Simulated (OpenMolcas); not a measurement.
# Os⁶⁺ among point charges: CASSCF and CASPT2 levels and susceptibility, part 2 of 2

How does a field of 4 point charges split the states of Os⁶⁺, and what χT follows?

OpenMolcas 26.06; ANO-RCC-VDZP, DKH2, active space 2 electrons in 5 orbitals (5d), orbitals: per spin and parity. Surroundings: 4 point charges of -1.3 e arranged as a square (D4h), 1.83 Å from the ion. The steps go on from the part before.

**6. CASPT2: IPEA 0.25, imaginary shift 0.1 (closed shells correlated: 5s 5p)**

Contents of a.inp:

```
>>> COPY JOB001 $Project.JobIph
&CASPT2
Multistate=10 1 2 3 4 5 6 7 8 9 10
NoMult
Frozen=14 16
IPEA=0.25
Imaginary=0.1
MaxIter=60
WThr=0.0 0.3 0.05
PrWF=0.5
NoMix
>>> COPY JOB002 $Project.JobIph
&CASPT2
Multistate=15 1 2 3 4 5 6 7 8 9 10 11 12 13 14 15
NoMult
Frozen=14 16
IPEA=0.25
Imaginary=0.1
MaxIter=60
WThr=0.0 0.3 0.05
PrWF=0.5
NoMix
```

Standard output:

```text
Orbital specifications:
      -----------------------

      Symmetry species                           1   2
                                                ag  au
      Frozen orbitals                           14  16
      Inactive orbitals                          1   3
      Active orbitals                            5   0
      Secondary orbitals                        16  13
      Deleted orbitals                           0   0
      Number of basis functions                 36  32
Type of calculation                        SS-CASPT2
      Fock operator                              state-specific
      IPEA shift                                 0.25
      Real shift                                 0.00
      Imaginary shift                            0.10
      The input orbitals will be transformed to quasi-canonical
Reference energy:      -17238.7642974820
      E2 (Non-variational):      -0.1536212725
      Shift correction:          -0.0000435281
      E2 (Variational):          -0.1536648006
      Total energy:          -17238.9179622826
      Residual norm:              0.0000001035
      Reference weight:           0.97577
      Contributions to the CASPT2 correlation energy
      Active & Virtual Only:         -0.0026979972
      One Inactive Excited:          -0.0547972156
      Two Inactive Excited:          -0.0961260598
Reference energy:      -17238.7595563174
      E2 (Non-variational):      -0.1553638450
      Shift correction:          -0.0000450117
      E2 (Variational):          -0.1554088568
      Total energy:          -17238.9149651742
      Residual norm:              0.0000001573
      Reference weight:           0.97526
      Contributions to the CASPT2 correlation energy
      Active & Virtual Only:         -0.0032901958
      One Inactive Excited:          -0.0550899310
      Two Inactive Excited:          -0.0969837182
::    CASPT2 Root  1     Total energy: -17238.91796228
::    CASPT2 Root  2     Total energy: -17238.91496517
::    CASPT2 Root  3     Total energy: -17238.91496517
::    CASPT2 Root  4     Total energy: -17238.88791920
::    CASPT2 Root  5     Total energy: -17238.86712089
::    CASPT2 Root  6     Total energy: -17238.86712090
::    CASPT2 Root  7     Total energy: -17238.85147915
::    CASPT2 Root  8     Total energy: -17238.82022706
::    CASPT2 Root  9     Total energy: -17238.82022706
::    CASPT2 Root 10     Total energy: -17238.74304765
Orbital specifications:
      -----------------------

      Symmetry species                           1   2
                                                ag  au
      Frozen orbitals                           14  16
      Inactive orbitals                          1   3
      Active orbitals                            5   0
      Secondary orbitals                        16  13
      Deleted orbitals                           0   0
      Number of basis functions                 36  32
Type of calculation                        SS-CASPT2
      Fock operator                              state-specific
      IPEA shift                                 0.25
      Real shift                                 0.00
      Imaginary shift                            0.10
      The input orbitals will be transformed to quasi-canonical
Reference energy:      -17238.7079312120
      E2 (Non-variational):      -0.1603024672
      Shift correction:          -0.0000578671
      E2 (Variational):          -0.1603603343
      Total energy:          -17238.8682915463
      Residual norm:              0.0000002877
      Reference weight:           0.97343
      Contributions to the CASPT2 correlation energy
      Active & Virtual Only:         -0.0065865924
      One Inactive Excited:          -0.0541075394
      Two Inactive Excited:          -0.0996083354
Reference energy:      -17238.7066796407
      E2 (Non-variational):      -0.1573427484
      Shift correction:          -0.0000479805
      E2 (Variational):          -0.1573907289
      Total energy:          -17238.8640703696
      Residual norm:              0.0000003177
      Reference weight:           0.97497
      Contributions to the CASPT2 correlation energy
      Active & Virtual Only:         -0.0050213055
      One Inactive Excited:          -0.0553384092
      Two Inactive Excited:          -0.0969830337
::    CASPT2 Root  1     Total energy: -17238.86829155
::    CASPT2 Root  2     Total energy: -17238.86407037
::    CASPT2 Root  3     Total energy: -17238.86395113
::    CASPT2 Root  4     Total energy: -17238.86209610
::    CASPT2 Root  5     Total energy: -17238.86209611
::    CASPT2 Root  6     Total energy: -17238.82752055
::    CASPT2 Root  7     Total energy: -17238.82342007
::    CASPT2 Root  8     Total energy: -17238.81459246
::    CASPT2 Root  9     Total energy: -17238.81459245
::    CASPT2 Root 10     Total energy: -17238.78924832
::    CASPT2 Root 11     Total energy: -17238.76956628
::    CASPT2 Root 12     Total energy: -17238.76956627
::    CASPT2 Root 13     Total energy: -17238.72276671
::    CASPT2 Root 14     Total energy: -17238.71031622
::    CASPT2 Root 15     Total energy: -17238.63194272
```

This run: 2.8 s of run time, 1 thread of Arm Neoverse V1, shared host.

SS-CASPT2: lowest energy less the reference's lowest, -0.1537 hartree; reference weights 0.972 to 0.976.

States without spin-orbit coupling:

| state | degeneracy | E (cm-1) | free-ion L (%) |
| --- | --- | --- | --- |
| 3A2 | 1 | 0 | F (90) |
| 3E | 2 | 658 | F (79) |
| 3B2 | 1 | 6594 | F (100) |
| 1B2 | 1 | 10901 | D (82) |
| 3E | 2 | 11158 | F (86) |
| 1A1 | 1 | 11828 | G (77) |
| 1B1 | 1 | 11854 | D (65) |
| 1E | 2 | 12261 | G (74) |
| 3B1 | 1 | 14591 | F (100) |
| 1A1 | 1 | 19850 | D (63) |
| 1B2 | 1 | 20750 | G (82) |
| 3E | 2 | 21450 | P (64) |
| 1E | 2 | 22687 | D (57) |
| 1B1 | 1 | 28249 | G (65) |
| 1E | 2 | 32569 | G (82) |
| 3A2 | 1 | 38389 | P (90) |
| 1A1 | 1 | 42840 | G (84) |
| 1A2 | 1 | 45573 | G (100) |
| 1A1 | 1 | 62774 | S (70) |

With spin-orbit coupling:

```
E (cm-1)  Degeneracy  Label  2S+1               g
       0           1     A1     3                
    3350           2      E     3  0.00 0.00 2.27
    5210           1     B1     3                
    7320           1     B2     3                
   10290           1     A2     3                
   13870           2      E     3  0.00 0.00 1.58
   14010           1     B2     3                
   15580           1     A1     3                
   16390           2      E     3  0.00 0.00 1.40
   17060           1     B1     3                
   20410           1     B1     3                
   21610           2      E     3  0.00 0.00 5.26
   23220           1     A1     3                
   24780           1     B2     3                
   27000           1     A2     3                
   27980           2      E     3  0.00 0.00 3.30
   28100           1     B1     3                
   28340           1     A1     1                
   28390           2      E     1  0.00 0.00 1.30
   30000           1     B2     1                
   31620           2      E     3  0.00 0.00 1.68
   32090           1     A1     3                
   32550           1     B2     3                
   34230           1     A2     3
```

Powder χT (cm³ K/mol): 0.00 at 2 K, 0.00 at 5 K, 0.00 at 10 K, 0.00 at 20 K, 0.00 at 50 K, 0.01 at 100 K, 0.01 at 150 K, 0.02 at 200 K, 0.02 at 250 K, 0.03 at 300 K.

**7. The methods side by side**

A. CASSCF
B. SS-CASPT2, IPEA 0.25, imaginary shift 0.1 (closed shells correlated: 5s 5p)

| method | ground state | first state of that spin (cm-1) | first gap with spin-orbit (cm-1) | χT at 300 K |
| --- | --- | --- | --- | --- |
| A | 3A2 | 3E 1041 | 3230.8 | 0.03 |
| B | 3A2 | 3E 657.8 | 3351.1 | 0.03 |

**8. What came out**

What follows sums up all 2 parts.

```
                                            quantity                                                                        value
                                              method  SS-CASPT2, IPEA 0.25, imaginary shift 0.1 (closed shells correlated: 5s 5p)
                              spin-free ground state                                              3A2, 1-fold in its orbital part
first state of the same spin within the active space                                                               3E at 658 cm⁻¹
                                        lowest level                                                                    1-fold A1
                                          next level                                                                  3351.1 cm⁻¹
                                         χT at 300 K                                                               0.03 cm³ K/mol
                           effective moment at 300 K                                                                      0.47 μB
```

Cost by method:

| method | time of its own steps | time with the reference |
| --- | --- | --- |
| A. CASSCF | 5.6 s | 5.6 s |
| B. SS-CASPT2, IPEA 0.25, imaginary shift 0.1, +5s 5p | 2.8 s | 8.4 s |

Times are of one thread on a shared host.

What this shows: The spin-free ground state (3A2) comes to 90 % from free-ion F terms and keeps the highest spin of the shell. χT at 300 K is 0.03, against 1.00 cm³ K/mol for the spin alone, so spin-orbit coupling lowers it. The field of point charges can differ much from that of real complexes. Point charges carry no covalency, so the field is a model and not that of real ligands.
